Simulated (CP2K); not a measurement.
**Si2H3Cl2OF (SMILES O[SiH2][Si](F)(Cl)Cl): AM1**

Aim: the energy difference between two shapes of Si2H3Cl2OF at AM1, from 2 runs. 

The calculation is run with CP2K 2026.2.

3 further runs of the same task are left out: 3 set aside as unsound or not needed.

**1. The system as given**

Si2H3Cl2OF has 9 atoms, charge 0, and is taken as a singlet. As SMILES, `O[SiH2][Si](F)(Cl)Cl`. The coordinates come from a PBE0-D4/def2-TZVP relaxation. This is one conformer, not always the lowest.

Bond lengths: O1–Si2 1.645 Å, Si2–Si3 2.336 Å, Si3–F4 1.588 Å, Si3–Cl5 2.042 Å, Si3–Cl6 2.036 Å, O1–H7 0.958 Å, Si2–H8 1.489 Å, Si2–H9 1.488 Å. Some angles: O1–Si2–Si3 106.4°, Si2–Si3–F4 112.3°, Si2–Si3–Cl5 108.6°, Si2–Si3–Cl6 112.4°, F4–Si3–Cl5 107.1°, F4–Si3–Cl6 107.2°, Cl5–Si3–Cl6 109.1°, O1–Si2–H8 112.5°, O1–Si2–H9 112.7°, Si3–Si2–H8 108.8°.

**2. Energy and gradient at AM1**

The input, job.inp:

```
&GLOBAL
   PROJECT job
   RUN_TYPE ENERGY_FORCE
   PRINT_LEVEL MEDIUM
&END GLOBAL

&FORCE_EVAL
   METHOD QS
   &DFT
      &QS
         METHOD AM1
         EPS_DEFAULT 1.0E-10
         &SE
            &COULOMB
               CUTOFF [angstrom] 50
               RC_RANGE [angstrom] 0
            &END COULOMB
            &EXCHANGE
               CUTOFF [angstrom] 50
               RC_RANGE [angstrom] 0
            &END EXCHANGE
         &END SE
      &END QS
      &POISSON
         PERIODIC NONE
         POISSON_SOLVER ANALYTIC
      &END POISSON
      &SCF
         SCF_GUESS ATOMIC
         EPS_SCF 1.0E-07
         MAX_SCF 100
         ADDED_MOS 4
         &DIAGONALIZATION
            ALGORITHM STANDARD
         &END DIAGONALIZATION
         &MIXING
            METHOD DIRECT_P_MIXING
            ALPHA 0.4
         &END MIXING
      &END SCF
      &PRINT
         &MOMENTS
            PERIODIC F
            REFERENCE COM
            MAX_MOMENT 1
         &END MOMENTS
         &MO ON
            ENERGIES T
            OCCUPATION_NUMBERS T
            NDIGITS 6
            &EACH
               QS_SCF 0
            &END EACH
            ADD_LAST NUMERIC
         &END MO
         &HIRSHFELD OFF
         &END HIRSHFELD
      &END PRINT
   &END DFT
   &SUBSYS
      &CELL
         ABC 11.6 12 11.3
         PERIODIC NONE
      &END CELL
      &COORD
         O      1.313200    -0.918400     1.193100
         Si     0.208400    -0.954500    -0.024700
         Si    -0.481100     1.252800    -0.355900
         F      0.706800     2.189800    -0.838700
         Cl    -1.900700     1.278900    -1.822800
         Cl    -1.255200     2.085700     1.333000
         H      1.711800    -1.740600     1.481400
         H      0.778600    -1.475500    -1.297500
         H     -0.993100    -1.764400     0.315100
      &END COORD
      &TOPOLOGY
         &CENTER_COORDINATES
         &END CENTER_COORDINATES
      &END TOPOLOGY
   &END SUBSYS
   &PRINT
      &FORCES ON
      &END FORCES
   &END PRINT
&END FORCE_EVAL
```

Run with:

```sh
$ OMP_NUM_THREADS=1 cp2k.psmp job.inp > job.out
```

Output:

```text
CP2K| version string:                                       CP2K version 2026.2
[...]
 GLOBAL| Method name                                                        CP2K
[...]
 GLOBAL| Run type                                                   ENERGY_FORCE
[...]
                             - Atoms:                                          9
[...]
                             - Spherical basis functions:                     27
[...]
 Number of electrons:                                                         38
[...]
     1 P_Mix/Diag. 0.40E+00    0.0     0.72179063       -59.7501549919 -5.98E+01
[...]
    24 DIIS/Diag.  0.44E-07    0.0     0.00000006       -64.9167623276 -2.84E-14
  *** SCF run converged in    24 steps ***
  Core-core repulsion energy [eV]:                           2816.96481575200551
  Core Hamiltonian energy [eV]:                             -2946.70620814023641
  Two-electron integral energy [eV]:                        -3273.46709206334890
  Electronic energy [eV]:                                   -4583.43975417191086
  Total energy [eV]:                                        -1766.47493841990513
  Atomic reference energy [eV]:                              1757.07438982097915
  Heat of formation [kcal/mol]:                              -216.78181778720494
[...]
 SE_DIPOLE| Moment [Debye]         -0.83795991       2.68526877       0.01804769
 SE_DIPOLE| Derivative [a.u.]       0.00000000       0.00000000       0.00000000
 ENERGY| Total FORCE_EVAL ( QS ) energy [hartree]            -64.916762327553982
 FORCES| Atomic forces [hartree/bohr]
 FORCES|   Atom     x               y               z               |f|
 FORCES|      1  6.31315294E-02 -6.84979945E-04  6.87841286E-02   9.33665655E-02
 FORCES|      2 -5.35812797E-02 -3.97185749E-02 -6.32717998E-02   9.19338859E-02
 FORCES|      3 -2.35533257E-02  8.16705310E-03  4.22898866E-03   2.52852576E-02
 FORCES|      4  3.19128830E-02  2.19470364E-02 -1.23961375E-02   4.06665555E-02
 FORCES|      5 -9.73437986E-03 -2.14788825E-03 -6.65094811E-03   1.19836007E-02
 FORCES|      6 -6.30139621E-03  1.33323434E-03  9.28362720E-03   1.12991523E-02
 FORCES|      7 -2.53856197E-03  3.94638784E-03 -2.05298730E-03   5.12181908E-03
 FORCES|      8 -4.56308393E-03  3.05470453E-03  5.44979403E-03   7.73648561E-03
 FORCES|      9  5.22761500E-03  4.10302686E-03 -3.37466579E-03   7.45326486E-03
 FORCES| Sum     1.58206781E-15  3.88578059E-16  5.89805982E-16
 FORCES| Total atomic force                                       1.73257108E-15
[...]
```

Run time: 0.86 s. Hardware: 1 thread of Intel Xeon 6975P-C (Granite Rapids), shared host; peak memory 0.18 GiB.

**3. The distorted shape, same level**

The input, job.inp:

```
&GLOBAL
  PROJECT job
  RUN_TYPE ENERGY_FORCE
  PRINT_LEVEL MEDIUM
&END

&FORCE_EVAL
  METHOD Quickstep
  &DFT
    CHARGE 0
    MULTIPLICITY 1
    &QS
      METHOD AM1
      EPS_DEFAULT 1.0E-10
      &SE
        &COULOMB
          CUTOFF [angstrom] 50
          RC_RANGE [angstrom] 0
        &END
        &EXCHANGE
          CUTOFF [angstrom] 50
          RC_RANGE [angstrom] 0
        &END
      &END
    &END
    &POISSON
      PERIODIC NONE
      POISSON_SOLVER ANALYTIC
    &END
    &SCF
      SCF_GUESS ATOMIC
      EPS_SCF 1.0E-07
      MAX_SCF 100
      ADDED_MOS 4
      &DIAGONALIZATION
        ALGORITHM STANDARD
      &END
      &MIXING
        METHOD DIRECT_P_MIXING
        ALPHA 0.4
      &END
    &END
    &PRINT
      &MOMENTS
        PERIODIC F
        REFERENCE COM
        MAX_MOMENT 1
      &END
      &MO ON
        ENERGIES T
        OCCUPATION_NUMBERS T
        NDIGITS 6
        &EACH
          QS_SCF 0
        &END
        ADD_LAST NUMERIC
      &END
      &HIRSHFELD OFF
      &END
    &END
  &END
  &SUBSYS
    &CELL
      ABC [angstrom] 11.6 11.9 11.3
      PERIODIC NONE
    &END
    &COORD
      O      1.342858    -0.892486     1.189662
      Si     0.172383    -0.947711    -0.053072
      Si    -0.484516     1.260076    -0.343194
      F      0.731745     2.168849    -0.881725
      Cl    -1.889500     1.273940    -1.830584
      Cl    -1.260274     2.133391     1.335731
      H      1.708675    -1.718837     1.471908
      H      0.732240    -1.470350    -1.313174
      H     -1.013524    -1.761538     0.317518
    &END
    &TOPOLOGY
      &CENTER_COORDINATES
      &END
    &END
  &END
  &PRINT
    &FORCES ON
    &END
  &END
&END
```

Run with:

```sh
$ OMP_NUM_THREADS=1 cp2k.psmp job.inp > job.out
```

Output:

```text
CP2K| version string:                                       CP2K version 2026.2
[...]
 GLOBAL| Method name                                                        CP2K
[...]
 GLOBAL| Run type                                                   ENERGY_FORCE
[...]
                             - Atoms:                                          9
[...]
                             - Spherical basis functions:                     27
[...]
 Number of electrons:                                                         38
[...]
     1 P_Mix/Diag. 0.40E+00    0.0     0.73779321       -59.7868419855 -5.98E+01
[...]
    23 DIIS/Diag.  0.61E-07    0.0     0.00000009       -64.9249090059 -5.68E-14
  *** SCF run converged in    23 steps ***
  Core-core repulsion energy [eV]:                           2804.64470999247169
  Core Hamiltonian energy [eV]:                             -2944.88045573622367
  Two-electron integral energy [eV]:                        -3252.92175013528322
  Electronic energy [eV]:                                   -4571.34133080386528
  Total energy [eV]:                                        -1766.69662081139359
  Atomic reference energy [eV]:                              1757.07438982097915
  Heat of formation [kcal/mol]:                              -221.89393558464465
[...]
 SE_DIPOLE| Moment [Debye]         -0.49097111       2.62902649      -0.02693891
 SE_DIPOLE| Derivative [a.u.]       0.00000000       0.00000000       0.00000000
 ENERGY| Total FORCE_EVAL ( QS ) energy [hartree]            -64.924909005894932
 FORCES| Atomic forces [hartree/bohr]
 FORCES|   Atom     x               y               z               |f|
 FORCES|      1  2.78301772E-02  6.53502238E-03  3.05440852E-02   4.18349904E-02
 FORCES|      2 -2.29540319E-02 -3.83958691E-02 -2.31991234E-02   5.03917619E-02
 FORCES|      3 -5.50806106E-03  2.58791043E-02 -4.33460097E-03   2.68114815E-02
 FORCES|      4  1.08482453E-02  6.60058725E-03 -1.52669629E-03   1.27899562E-02
 FORCES|      5 -9.99893258E-03 -1.75043107E-03 -5.53236732E-03   1.15606985E-02
 FORCES|      6 -3.24205894E-03  1.05937379E-04  4.79220981E-03   5.78683366E-03
 FORCES|      7  6.05681226E-04 -4.32084325E-03 -5.47657891E-05   4.36343161E-03
 FORCES|      8 -2.62416522E-03  1.69682287E-03  2.03085338E-03   3.72690440E-03
 FORCES|      9  5.04314591E-03  3.64966927E-03 -2.71959458E-03   6.79334977E-03
 FORCES| Sum    -4.99600361E-16  7.35522754E-16  8.81239526E-16
 FORCES| Total atomic force                                       1.25186954E-15
[...]
```

Wall time 0.84 s (1 thread of Intel Xeon 6975P-C (Granite Rapids), shared host); peak memory 0.18 GiB.

**4. Outcome**

Level: AM1.

```
                                                  quantity            value
                                 first shape: total energy     -64.91676 Eh
                                first shape: dipole moment           2.81 D
                                  first shape: HOMO energy        -10.43 eV
                                  first shape: LUMO energy         -2.09 eV
                                first shape: HOMO–LUMO gap          8.34 eV
    first shape: heat of formation at this unrelaxed shape  -216.8 kcal/mol
                     first shape: largest force on an atom       4.801 eV/Å
                             distorted shape: total energy     -64.92491 Eh
                            distorted shape: dipole moment           2.67 D
                              distorted shape: HOMO energy        -10.57 eV
                              distorted shape: LUMO energy         -2.14 eV
                            distorted shape: HOMO–LUMO gap          8.43 eV
distorted shape: heat of formation at this unrelaxed shape  -221.9 kcal/mol
                 distorted shape: largest force on an atom       2.591 eV/Å
                    energy change with the atoms displaced        -0.222 eV
```

**Reading.** With the atoms displaced the energy falls by 0.22 eV (5.1 kcal/mol). The first shape isn't relaxed at this level, so the change isn't measured from a minimum. The largest force (first shape) is 4.80 eV/Å: the shape isn't a stationary point for this species at this level.
